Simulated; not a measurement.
# TaGa3: what a guessed cell relaxes into

Aim: relax a trial structure of TaGa3 and see where it ends.

Program: an electronic-structure code. Level of theory: DFT PBE, scalar-relativistic, plane waves, PAW. These are calculated values, not measurements.

### 1 The structure to begin with

It takes space group P-6m2 (No. 187, hexagonal). Conventional cell: a = 5.174 Å, b = 5.174 Å, c = 3.306 Å, α = 90.00°, β = 90.00°, γ = 120.00°. Ta (site symmetry -6m2) is surrounded by 3 Ga at 1.91 Å. Around Ga (site symmetry mm2) lie 2 Ga at 1.86 Å and 1 Ta at 1.91 Å.

As a file:

```cif
data_structure
_symmetry_space_group_name_H-M 'P 1'
_symmetry_Int_Tables_number 1
_cell_length_a 5.1735
_cell_length_b 5.1735
_cell_length_c 3.3056
_cell_angle_alpha 90.000
_cell_angle_beta 90.000
_cell_angle_gamma 120.000
_cell_volume 76.62
loop_
_atom_site_label
_atom_site_type_symbol
_atom_site_fract_x
_atom_site_fract_y
_atom_site_fract_z
_atom_site_occupancy
Ta1 Ta 0.66667 0.33333 0.50000 1
Ga1 Ga 0.45341 0.54659 0.50000 1
Ga2 Ga 0.45341 0.90682 0.50000 1
Ga3 Ga 0.09318 0.54659 0.50000 1
```

A structure generator made this guess: random cell by space group and Wyckoff sites (P-6m2, No. 187). The dimensions are guesses.

### 2 Probe: one point on a coarse mesh

The input, input.yaml:

```yaml
crystal:
  lattice:
    - [5.17350578, 0.0, 0.0]
    - [-2.58675289, 4.48038743, 0.0]
    - [0.0, 0.0, 3.30562662]
  atoms:
    - { symbol: Ta, position: [0.66666667, 0.33333333, 0.5] }
    - { symbol: Ga, position: [0.45341219, 0.54658781, 0.5] }
    - { symbol: Ga, position: [0.45341219, 0.90682439, 0.5] }
    - { symbol: Ga, position: [0.09317561, 0.54658781, 0.5] }
basis:
  ecutwfc: 420
kpoints:
  mp_grid: { grid: [6, 6, 6] }
hamiltonian:
  xc: pbe
scf:
  occupations: { method: gaussian, width: 0.1 }
  lower_state_search: "off"
output:
  forces: true
  stress: true
  eigenvalues: true
```

Started as:

```
$ dft run input.yaml --threads 1 --pin off --max-ram 2560MiB --backend cpu --events-out ev --progress --plain --runs-dir out
```

Log, cut to the lines that bear on the results:

```text
Warning: RAYON_NUM_THREADS=1 ignored (pool sized by the plan → 1); use --threads N
[...]
Pseudopotentials: kind: paw
Pseudopotential: Ta, paw, valence charge 13, recommended cutoff 420 eV (normal), Ta.paw
Pseudopotential: Ga, paw, valence charge 13, recommended cutoff 420 eV (normal), Ga.paw
Functional definition: PBE
[...]
Crystal: 4 atoms, lattice volume = 76.622 Å³
Basis set: ecut = 420 eV, 1493 PW (Γ), exchange–correlation on 72×72×48 points (8 copies of the dense FFT grid, shifted against one another)
Bands: 32, of which v1, the nominal top of the filled ones, is band 26 counted from 1 (25 counted from 0)
Symmetry: 12 space group operations
Space group: P-6m2 (ITA 187), of the structure as read, at distance tolerance 4.2e-5 Å
[...]
SCF converged after 9 iterations
Free energy (F): -21256.599540 eV
[...]
E sigma→0 (E₀):  -21256.593469 eV
Entropy (-TS):   -0.012141 eV (-3.035 meV/atom)
Fermi energy:    10.470706 eV
[...]
--- Forces (eV/Å), atoms counted from 1 ---
  atom   1  Ta     0.00000000     0.00000000     0.00000000
  atom   2  Ga     3.13157588    -1.80801618     0.00000000
  atom   3  Ga     0.00000000     3.61603235     0.00000000
  atom   4  Ga    -3.13157588    -1.80801618     0.00000000
[...]
--- Stress (GPa, compression-positive) ---
      180.507349       0.000000      -0.000000
        0.000000     180.507349      -0.000000
       -0.000000      -0.000000     -15.897514
  P = ⅓ Tr σ = 115.0391 GPa (1150.391 kbar)
--- Band table (eV; the first three rows and the last of 28) ---
[...]
```

Wall time 6.5 s (1 thread of Arm Neoverse V2, shared host); peak memory 0.33 GiB.

Read-out: pressure 115.0 GPa, largest force 3.62 eV/Å, gap on this mesh none (metal). A guess like this is first relaxed loosely on the coarse mesh.

[end of part 1 of 3]
